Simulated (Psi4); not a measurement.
# TiHCl3O (SMILES Cl[Ti](Cl)(Cl)O): B3LYP/6-31G(d) (spherical functions)

Aim: the energy change on altering one bond length of TiHCl3O at B3LYP/6-31G* (spherical functions), from 2 runs. 

The calculation is run with Psi4 1.11.

### 1 The system as given

TiHCl3O: 6 atoms, total charge 0, spin state singlet. SMILES: `Cl[Ti](Cl)(Cl)O`. The coordinates come from a PBE0-D4/def2-TZVP relaxation.

Bond lengths: Cl1–Ti2 2.179 Å, Ti2–Cl3 2.179 Å, Ti2–Cl4 2.180 Å, Ti2–O5 1.745 Å, O5–H6 0.958 Å. Angles: Cl1–Ti2–Cl3 108.5°, Cl1–Ti2–Cl4 110.3°, Cl1–Ti2–O5 109.1°, Cl3–Ti2–Cl4 110.3°, Cl3–Ti2–O5 109.1°, Cl4–Ti2–O5 109.5°, Ti2–O5–H6 146.9°.

### 2 A single-point energy at B3LYP/6-31G(d) (spherical functions)

Contents of cl3hoti.json:

```json
{
  "schema_name": "qcschema_input",
  "schema_version": 1,
  "molecule": {
    "schema_name": "qcschema_molecule",
    "schema_version": 2,
    "symbols": ["Cl", "Ti", "Cl", "Cl", "O", "H"],
    "geometry": [-3.07883629, -1.57098602, 2.57153931, -0.15227413, -0.65662314, -0.17702954, 3.32085351, -2.57562112, 0.92231863, -1.31033609, -1.84951275, -3.94565366, 0.36261955, 2.59996079, -0.16523765, 0.85801125, 4.05276334, 0.79404402],
    "molecular_charge": 0,
    "molecular_multiplicity": 1,
    "fix_symmetry": "c1",
    "fix_com": true,
    "fix_orientation": true
  },
  "driver": "energy",
  "model": {
    "method": "b3lyp",
    "basis": "6-31G*"
  },
  "keywords": {
    "reference": "rks",
    "puream": true,
    "e_convergence": 1e-09,
    "d_convergence": 1e-08,
    "scf_type": "pk",
    "dft_radial_points": 99,
    "dft_spherical_points": 590
  }
}
```

Started as:

```
$ psi4 --qcschema cl3hoti.json -n 1 --memory 2200MB
```

stdout:

```text
Psi4 1.11 release

   => Loading Basis Set <=

    Name: 6-31G*
    Role: ORBITAL
    Keyword: BASIS

         ---------------------------------------------------------
                                   SCF
                              RKS Reference
                        1 Threads,   2098 MiB Core
         ---------------------------------------------------------

  ==> Geometry <==

    Molecular point group: c1
    Full point group: C1

    Geometry (in Bohr), charge = 0, multiplicity = 1:

       Center              X                  Y                   Z               Mass
    ------------   -----------------  -----------------  -----------------  -----------------
         CL          -3.078836290000    -1.570986020000     2.571539310000    34.968852682000
         TI          -0.152274130000    -0.656623140000    -0.177029540000    47.947941980000
         CL           3.320853510000    -2.575621120000     0.922318630000    34.968852682000
         CL          -1.310336090000    -1.849512750000    -3.945653660000    34.968852682000
         O            0.362619550000     2.599960790000    -0.165237650000    15.994914619570
         H            0.858011250000     4.052763340000     0.794044020000     1.007825032230

  Running in c1 symmetry.

  Rotational constants: A =      0.04436  B =      0.04328  C =      0.03771 [cm^-1]
  Rotational constants: A =   1329.74863  B =   1297.41638  C =   1130.49078 [MHz]
  Nuclear repulsion =  537.727169688534332

  Charge       = 0
  Multiplicity = 1
  Electrons    = 82
  Nalpha       = 41
  Nbeta        = 41

  ==> Algorithm <==

  SCF Algorithm Type is PK.
  DIIS enabled.
  MOM disabled.
  Fractional occupation disabled.
  Guess Type is SAD.
  Energy threshold   = 1.00e-09
  Density threshold  = 1.00e-08
  Integral threshold = 1.00e-12

  ==> Primary Basis <==

  Basis Set: 6-31G*
    Blend: 6-31G*
    Number of shells: 44
    Number of basis functions: 104
    Number of Cartesian functions: 113
    Spherical Harmonics?: true
    Max angular momentum: 3

  ==> DFT Potential <==

   => LibXC <=

    Version 7.1.2

   => Composite Functional: B3LYP <=

    B3LYP Hyb-GGA Exchange-Correlation Functional

    Deriv               =              1
    GGA                 =           TRUE
    Meta                =          FALSE

    Exchange Hybrid     =           TRUE
    MP2 Hybrid          =          FALSE

   => Exchange Functionals <=

    0.0800   Slater exchange
    0.7200         Becke 88

   => Exact (HF) Exchange <=

    0.2000               HF

   => Correlation Functionals <=

    0.1900   Vosko, Wilk & Nusair (VWN5_RPA)
    0.8100   Lee, Yang & Parr

   => LibXC Density Thresholds  <==

    XC_HYB_GGA_XC_B3LYP:  1.00E-15

   => Molecular Quadrature <=

    Radial Scheme          =       TREUTLER
    Pruning Scheme         =           NONE
    Nuclear Scheme         =       TREUTLER

    Blocking Scheme        =         OCTREE
    BS radius alpha        =              1
    Pruning alpha          =              1
    Radial Points          =             99
    Spherical Points       =            590
    Total Points           =         335533
    Total Blocks           =           2529
    Max Points             =            256
    Max Functions          =             99
    Weights Tolerance      =       1.00E-15

  ==> Integral Setup <==

  Using in-core PK algorithm.
   Calculation information:
      Number of atoms:                   6
      Number of AO shells:              44
      Number of primitives:            143
      Number of atomic orbitals:       113
      Number of basis functions:       104

      Integral cutoff                 1.00e-12
      Number of threads:                 1

  Performing in-core PK
  Using 29817060 doubles for integral storage.
  We computed 386201 shell quartets total.
  Whereas there are 490545 unique shell quartets.

  ==> DiskJK: Disk-Based J/K Matrices <==

    J tasked:                  Yes
    K tasked:                  Yes
    wK tasked:                  No
    Memory [MiB]:              892
    Schwarz Cutoff:          1E-12

  Cached 50.0% of DFT collocation blocks in 0.330 [GiB].

  Minimum eigenvalue in the overlap matrix is 1.4339235494E-02.
  Reciprocal condition number of the overlap matrix is 3.6789125047E-03.
    Using symmetric orthogonalization.

  ==> Pre-Iterations <==

  SCF Guess: Superposition of Atomic Densities via on-the-fly atomic UHF (no occupation information).

   -------------------------
    Irrep   Nso     Nmo
   -------------------------
     A        104     104
   -------------------------
    Total     104     104
   -------------------------

  ==> Iterations <==

                        Total Energy        Delta E     RMS |[F,P]|

   @RKS iter SAD: -2305.30559879432303   -2.30531e+03   0.00000e+00
   @RKS iter   1: -2305.67878762129158   -3.73189e-01   9.00460e-03 ADIIS/DIIS
   @RKS iter   2: -2295.08478356157457    1.05940e+01   4.96867e-02 ADIIS/DIIS
   @RKS iter   3: -2305.73107945310994   -1.06463e+01   9.09927e-03 ADIIS/DIIS
   @RKS iter   4: -2306.03630260835553   -3.05223e-01   2.66298e-03 ADIIS/DIIS
   @RKS iter   5: -2306.07334111597129   -3.70385e-02   9.04056e-04 ADIIS/DIIS
   @RKS iter   6: -2306.07716531721826   -3.82420e-03   1.24578e-04 ADIIS/DIIS
   @RKS iter   7: -2306.07724655069251   -8.12335e-05   2.24805e-05 DIIS
   @RKS iter   8: -2306.07724933303643   -2.78234e-06   9.01194e-06 DIIS
   @RKS iter   9: -2306.07724991456553   -5.81529e-07   2.03846e-06 DIIS
   @RKS iter  10: -2306.07724994064347   -2.60779e-08   6.80035e-07 DIIS
   @RKS iter  11: -2306.07724994362388   -2.98041e-09   7.47485e-08 DIIS
   @RKS iter  12: -2306.07724994365799   -3.41061e-11   3.95570e-08 DIIS
   @RKS iter  13: -2306.07724994366799   -1.00044e-11   6.61951e-09 DIIS
  Energy and wave function converged.

  ==> Post-Iterations <==

   Electrons on quadrature grid:
      Ntotal   =   82.0000027270 ; deviation = 2.727e-06

    Orbital Energies [Eh]
    ---------------------

    Doubly Occupied:

       1A   -179.001777     2A   -101.535072     3A   -101.534901
       4A   -101.532153     5A    -20.046442     6A    -19.205914
       7A    -16.759944     8A    -16.759411     9A    -16.759304
      10A     -9.470166    11A     -9.469993    12A     -9.467288
      13A     -7.228311    14A     -7.228142    15A     -7.225735
      16A     -7.225569    17A     -7.225509    18A     -7.225445
      19A     -7.225267    20A     -7.222926    21A     -7.222411
      22A     -2.489332    23A     -1.604913    24A     -1.597938
      25A     -1.597480    26A     -1.025656    27A     -0.828249
      28A     -0.820576    29A     -0.818646    30A     -0.559078
      31A     -0.409563    32A     -0.407379    33A     -0.400071
      34A     -0.390544    35A     -0.389146    36A     -0.370968
      37A     -0.367226    38A     -0.363107    39A     -0.337230
      40A     -0.336345    41A     -0.330144

    Virtual:

      42A     -0.132158    43A     -0.127963    44A     -0.105705
      45A     -0.098910    46A     -0.087645    47A     -0.013851
      48A      0.024357    49A      0.037076    50A      0.037888
      51A      0.129946    52A      0.186764    53A      0.219800
      54A      0.223712    55A      0.224423    56A      0.410637
      57A      0.411008    58A      0.431220    59A      0.439818
      60A      0.440737    61A      0.515194    62A      0.520957
      63A      0.531653    64A      0.533325    65A      0.557593
      66A      0.564684    67A      0.626882    68A      0.646135
      69A      0.653302    70A      0.765808    71A      0.786812
      72A      0.787040    73A      0.819470    74A      0.831458
      75A      0.846644    76A      0.848421    77A      0.850451
      78A      0.851566    79A      0.853205    80A      0.868116
      81A      0.894890    82A      0.910269    83A      0.966887
      84A      1.027530    85A      1.039946    86A      1.091990
      87A      1.120654    88A      1.188490    89A      1.322335
      90A      1.357521    91A      1.361313    92A      1.530888
      93A      1.626021    94A      1.689129    95A      1.727653
      96A      1.735883    97A      1.995054    98A      2.003858
      99A      2.065268   100A      2.066548   101A      2.133858
     102A      2.330345   103A      2.380366   104A      2.641779

    Final Occupation by Irrep:
              A
    DOCC [    41 ]
    NA   [    41 ]
    NB   [    41 ]

  @RKS Final Energy: -2306.07724994366799

   => Energetics <=

    Nuclear Repulsion Energy =            537.7271696885343317
    One-Electron Energy =               -4245.8533781710120820
    Two-Electron Energy =                1511.5001417691194092
    DFT Exchange-Correlation Energy =    -109.4511832303098799
    Empirical Dispersion Energy =           0.0000000000000000
    VV10 Nonlocal Energy =                  0.0000000000000000
    Total Energy =                      -2306.0772499436679936

Computation Completed

Properties will be evaluated at   0.000000,   0.000000,   0.000000 [a0]

Properties computed using the SCF density matrix

 Multipole Moments:

 ------------------------------------------------------------------------------------
     Multipole            Electronic (a.u.)      Nuclear  (a.u.)        Total (a.u.)
 ------------------------------------------------------------------------------------

 L = 1.  Multiply by 2.5417464519 to convert [e a0] to [Debye]
 Dipole X            :         18.0263347          -17.7524840            0.2738507
 Dipole Y            :         92.6212973          -91.5272976            1.0939997
 Dipole Z            :         12.4656659          -12.1030343            0.3626316
 Magnitude           :                                                    1.1846228

 ------------------------------------------------------------------------------------

	total time  =         15 seconds =       0.25 minutes

    Psi4 run time: 0:00:15.11
```

The result, in JSON:

```text
{
 "driver": "energy",
 "model": {
  "method": "b3lyp",
  "basis": "6-31G*"
 },
 "success": true,
 "return_result": -2306.077249943668,
 "properties": {
  "calcinfo_nbasis": 104,
  "calcinfo_nmo": 104,
  "calcinfo_nalpha": 41,
  "calcinfo_nbeta": 41,
  "calcinfo_natom": 6,
  "nuclear_repulsion_energy": 537.7271696885343,
  "return_energy": -2306.077249943668,
  "scf_one_electron_energy": -4245.853378171012,
  "scf_two_electron_energy": 1511.5001417691194,
  "scf_xc_energy": -109.45118323030988,
  "scf_dipole_moment": [0.27385065464955716, 1.0939997307626044, 0.362631618376426],
  "scf_total_energy": -2306.077249943668,
  "scf_iterations": 13
 }
}
```

It took 17 s on 1 thread of Intel Xeon 6975P-C (Granite Rapids), shared host; peak memory 0.81 GiB.

(Part 1 of 2 ends here.)
